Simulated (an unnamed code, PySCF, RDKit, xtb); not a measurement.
**Isomers of C3H11AlOS, a sample narrowed down**

Which of a sample of isomers of C3H11AlOS is the most stable in the gas at 298.15 K, and what are its properties? The sample is small against all isomers, and the most stable one of this formula need not be in it. One structure proposed beforehand is put among the starts (marked given), to see whether the search confirms or beats it.

Plan: many cheap relaxations first (GFN2-xTB), then density-functional screening, relaxation at PBE0-D4/def2-SVP, vibrations (at GFN2-xTB) and a final energy. The numbers are computed, not measured.

5 further runs of the same task are left out: 1 that didn't finish, 4 set aside as unsound or not needed.

## Step 1: Candidates

Isomers were drawn by moving bonds and hydrogen atoms under normal valences; this is a sample, not all of them. O–O, O–halogen and N–halogen bonds and N–N–N chains are not drawn. That gives 12 candidates. 16 further drawn patterns joined in a later round (c724, c323, c942, c770, c537, c349, c224, c196 and others).

| label | SMILES | spin |
| --- | --- | --- |
| c007 | CC[O][Al@H-]([CH3])[SH2+] | singlet |
| c064 | COC[S@+](C)[AlH3-] | singlet |
| c078 | C[CH2][Al@H-]([SH2+])[CH2]O | singlet |
| c116 | C[SH+][Al-]([CH3])([CH3])[OH] | singlet |
| c167 | C[O][Al-]([CH3])([CH3])[SH2+] | singlet |
| c219 | [CH3][AlH2-][CH2][S@+](C)O | singlet |
| c286 | C[S][AlH2-][O+](C)C | singlet |
| c297 | C[S@+](O)C[CH2][AlH3-] | singlet |
| c340 | [CH3][AlH2-][CH2]C[SH+]O | singlet |
| c396 | [CH3][AlH-]([CH3])[CH2][SH+]O | singlet |
| c926 | [CH3][Al-]([CH3])([OH])[CH2][SH2+] | singlet |
| c970 | C[CH2][Al@-]([CH3])([OH])[SH2+] | singlet |

Candidates are built by distance geometry, with a force field where one applies, in up to four conformers (letters a to d).

## Step 2: Search with GFN2-xTB

All 72 starts are relaxed the same way. One of them, c167b (drawn by moving bonds, embedded by distance geometry and UFF), in full:

start.xyz

```xyz
17
c167b
C     -0.890360    -0.022539     2.337388
C     -1.048702    -1.139883    -1.017947
C      1.475155     0.755810    -0.109850
Al     0.545722    -0.970042     0.276637
O      0.011177    -1.102213     2.000629
S      1.970020    -2.691093    -0.184107
H     -0.425369     0.940729     2.157676
H     -1.797046    -0.083034     1.685004
H     -1.205760    -0.148690     3.354150
H     -1.527022    -0.154149    -1.012528
H     -1.747485    -1.905676    -0.543946
H     -0.701511    -1.436569    -1.996100
H      0.747144     1.573251    -0.260620
H      2.131951     1.002899     0.738397
H      2.099567     0.665292    -1.019305
H      1.390972    -3.424260    -1.201270
H      3.143029    -2.164708    -0.604529
```

The run is started by

```sh
xtb start.xyz --gfn 2 --opt
```

Output, cut to the lines that bear on the results:

```text
* xtb version 6.7.1
[...]
          :  # basis functions                  47          :
[...]
          :  # electrons                        38          :
[...]
          :  Hamiltonian                  GFN2-xTB          :
[...]
          :  net charge                          0          :
          :  unpaired electrons                  0          :
[...]
   *** convergence criteria satisfied after 14 iterations ***
[...]
   *** GEOMETRY OPTIMIZATION CONVERGED AFTER 68 ITERATIONS ***
[...]
   *** convergence criteria satisfied after 3 iterations ***
[...]
         ::                     SUMMARY                     ::
         :::::::::::::::::::::::::::::::::::::::::::::::::::::
         :: total energy             -20.446397959634 Eh    ::
         :: gradient norm              0.000300157588 Eh/a0 ::
         :: HOMO-LUMO gap              3.610168323036 eV    ::
         ::.................................................::
         :: SCC energy               -20.655810666270 Eh    ::
         :: -> isotropic ES            0.061493488652 Eh    ::
         :: -> anisotropic ES          0.008357886487 Eh    ::
         :: -> anisotropic XC          0.000138046194 Eh    ::
         :: -> dispersion             -0.009853256918 Eh    ::
         :: repulsion energy           0.209412706636 Eh    ::
         :: add. restraining           0.000000000000 Eh    ::
         :: total charge              -0.000000000000 e     ::
         :::::::::::::::::::::::::::::::::::::::::::::::::::::
[...]
        19        2.0000           -0.3501405              -9.5278 (HOMO)
        20                         -0.2174692              -5.9176 (LUMO)
[...]
          | TOTAL ENERGY              -20.446397959634 Eh   |
          | GRADIENT NORM               0.000300157588 Eh/α |
          | HOMO-LUMO GAP               3.610168323036 eV   |
           -------------------------------------------------
[...]
```

## Step 3: Distinct minima at GFN2-xTB

71 of the 72 relaxations converged; the search merged 8 into others by its test of bonds and energy. 63 distinct structures remain, the lowest 22 here:

| label | start | SMILES after | spin | energy (kcal/mol) | note |
| --- | --- | --- | --- | --- | --- |
| c323a | drawn | CC[SH+][AlH-]([CH3])[OH] | singlet | 0.0 |  |
| c323b | drawn | CC[SH+][AlH-]([CH3])[OH] | singlet | 0.5 |  |
| c007a | drawn | CC[O][Al@H-]([CH3])[SH2+] | singlet | 3.2 |  |
| c420a | drawn | C[CH](C)[AlH-]([OH])[SH2+] | singlet | 3.2 |  |
| c007c | drawn | CC[O][Al@H-]([CH3])[SH2+] | singlet | 3.5 |  |
| c007b | drawn | CC[O][Al@H-]([CH3])[SH2+] | singlet | 3.7 |  |
| c857b | drawn | C[CH2][AlH-]([OH])[SH+]C | singlet | 4.9 |  |
| c857a | drawn | C[CH2][AlH-]([OH])[SH+]C | singlet | 5.5 |  |
| c770b | drawn | [CH3][CH]1[SH][AlH]1[OH].[CH4] ‡ | singlet | 5.7 | fell apart |
| c942a | drawn | C[O][AlH-]([CH3])[SH+]C | singlet | 9.1 |  |
| c942b | drawn | C[O][AlH-]([CH3])[SH+]C | singlet | 9.8 |  |
| c286a | drawn | C[S][AlH2-][O+](C)C | singlet | 9.9 |  |
| c286b | drawn | C[S][AlH2-][O+](C)C | singlet | 10.5 |  |
| c654b | drawn | C[CH2][AlH-]([SH2+])[O]C | singlet | 11.1 |  |
| c654a | drawn | C[CH2][AlH-]([SH2+])[O]C | singlet | 11.5 |  |
| c116b | drawn | C[SH+][Al-]([CH3])([CH3])[OH] | singlet | 16.4 |  |
| c116a | drawn | C[SH+][Al-]([CH3])([CH3])[OH] | singlet | 16.6 |  |
| c970a | drawn | C[CH2][Al@-]([CH3])([OH])[SH2+] | singlet | 16.8 |  |
| c970b | drawn | C[CH2][Al@-]([CH3])([OH])[SH2+] | singlet | 16.9 |  |
| c970c | drawn | C[CH2][Al@-]([CH3])([OH])[SH2+] | singlet | 17.6 |  |
| c224a | drawn | CC[S][AlH-]([CH3])[OH2+] | singlet | 20.1 |  |
| c926c | drawn | [CH3][Al]1([OH])[CH2][SH]1.[CH4] ‡ | singlet | 21.4 | fell apart |

‡ marks the bonded skeleton alone, with all bonds drawn single: no Lewis structure was assigned that passes a check against the bond lengths.

## Step 4: Second filter: single points

A choice of the minima (the low ones first, few conformers of a pattern, up to a cap) and the lowest that fell apart get a single point at r2SCAN-D4/def2-SVP on the tight-binding geometry, and one at HF/STO-3G for comparison. Some singlets are also tried as triplets at the same geometry (label ending in t). Within 30 kcal/mol but not screened, among others: c007b, c286b, c654b, c654a, c116b, c116a, c970a, c970b, c970c, c224a and 3 more. The first, c167a:

input.yaml

```yaml
crystal:
  periodic: [false, false, false]
  atoms:
    - {symbol: C, position_ang: [1.885516, 2.143346, 0.095230]}
    - {symbol: C, position_ang: [-0.513739, -1.076196, 1.818744]}
    - {symbol: C, position_ang: [0.069682, -1.440335, -1.621262]}
    - {symbol: Al, position_ang: [0.126578, -0.345751, 0.061305]}
    - {symbol: O, position_ang: [1.077393, 1.009266, 0.078735]}
    - {symbol: S, position_ang: [-2.183872, 0.916894, -0.464230]}
    - {symbol: H, position_ang: [2.356056, 2.257613, 1.075597]}
    - {symbol: H, position_ang: [1.287578, 3.035207, -0.113886]}
    - {symbol: H, position_ang: [2.669105, 2.059805, -0.662807]}
    - {symbol: H, position_ang: [-0.905930, -0.316992, 2.504520]}
    - {symbol: H, position_ang: [-1.277992, -1.853742, 1.731653]}
    - {symbol: H, position_ang: [0.322217, -1.543388, 2.347555]}
    - {symbol: H, position_ang: [-0.049314, -0.850242, -2.536785]}
    - {symbol: H, position_ang: [1.015400, -1.977004, -1.740909]}
    - {symbol: H, position_ang: [-0.708102, -2.209185, -1.632906]}
    - {symbol: H, position_ang: [-2.755538, 0.191527, 0.488951]}
    - {symbol: H, position_ang: [-2.434039, -0.001324, -1.389305]}
basis:
  gaussian:
    orbitals: def2-SVP
scf:
  lower_state_search: off
hamiltonian:
  xc: r2scan
  dispersion: d4
output: {orbitals: {seedname: orbitals}}
```

The run is started by

```sh
dft run input.yaml --threads 2 --pin off --max-ram 6090MiB --events-out events.jsonl --progress --plain --runs-dir runs
```

Output, cut to the lines that bear on the results:

```text
Warning: RAYON_NUM_THREADS=2 ignored (pool sized by the plan → 2); use --threads N
Functional definition: r2SCAN
  name "r2SCAN"
[...]
1653 factors; their error is unknown
[...]
mean field -22757.43647115 eV, -836.3203647704 hartree, gradient 2.4e-6 eV, S^2 0.000000; 0 other end points of the search recorded, 0 dependent functions left out
reference -22757.43648410 eV, -836.3203652462 hartree; 33, 33 occupied and 114, 114 virtual orbitals, 1653 factors
Total energy: -22757.53636096 eV, -836.3240356533 hartree
Checks for a lower state left out: stability, starts, cluster_reference, orbital_swaps, neighbouring_geometries, increment
```

Run time: 3.9 s. Hardware: 2 threads of Arm Neoverse V1, shared host; peak memory 0.19 GiB.

Relative energies in kcal/mol, each column from its lowest structure that stays in one piece:

| label | SMILES | spin | GFN2-xTB | HF/STO-3G | r2SCAN-D4/def2-SVP |
| --- | --- | --- | --- | --- | --- |
| c323b | CC[SH+][AlH-]([CH3])[OH] | singlet | 0.5 | 14.8 | 0.0 |
| c323a | CC[SH+][AlH-]([CH3])[OH] | singlet | 0.0 | 14.6 | 0.7 |
| c167a | C[O][Al-]([CH3])([CH3])[SH2+] | singlet | 22.6 | 0.0 | 1.9 |
| c857b | C[CH2][AlH-]([OH])[SH+]C | singlet | 4.9 | 19.8 | 6.5 |
| c420a | C[CH](C)[AlH-]([OH])[SH2+] | singlet | 3.2 | 24.5 | 7.4 |
| c007a | CC[O][Al@H-]([CH3])[SH2+] | singlet | 3.2 | 9.4 | 7.7 |
| c857a | C[CH2][AlH-]([OH])[SH+]C | singlet | 5.5 | 18.8 | 7.7 |
| c007c | CC[O][Al@H-]([CH3])[SH2+] | singlet | 3.5 | 9.5 | 8.1 |
| c770b | [CH3][CH]1[SH][AlH]1[OH].[CH4] ‡ | singlet | 5.7 | 37.9 | 11.2 |
| c942a | C[O][AlH-]([CH3])[SH+]C | singlet | 9.1 | 8.6 | 11.7 |
| c942b | C[O][AlH-]([CH3])[SH+]C | singlet | 9.8 | 9.5 | 13.0 |
| c286a | C[S][AlH2-][O+](C)C | singlet | 9.9 | 1.3 | 29.0 |
| c323bt | CC[SH+][AlH-]([CH3])[OH] | triplet | – | – | 129.6 |
| c167at | C[O][Al-]([CH3])([CH3])[SH2+] | triplet | – | – | 134.6 |

‡ marks the bonded skeleton alone, with all bonds drawn single: no Lewis structure was assigned that passes a check against the bond lengths.

Measured from c323b, GFN2-xTB misplaces c167a by 20 kcal/mol against r2SCAN-D4/def2-SVP, so minima dropped on its energies alone could hide the lowest isomer.

(Continued in part 2 of 4.)
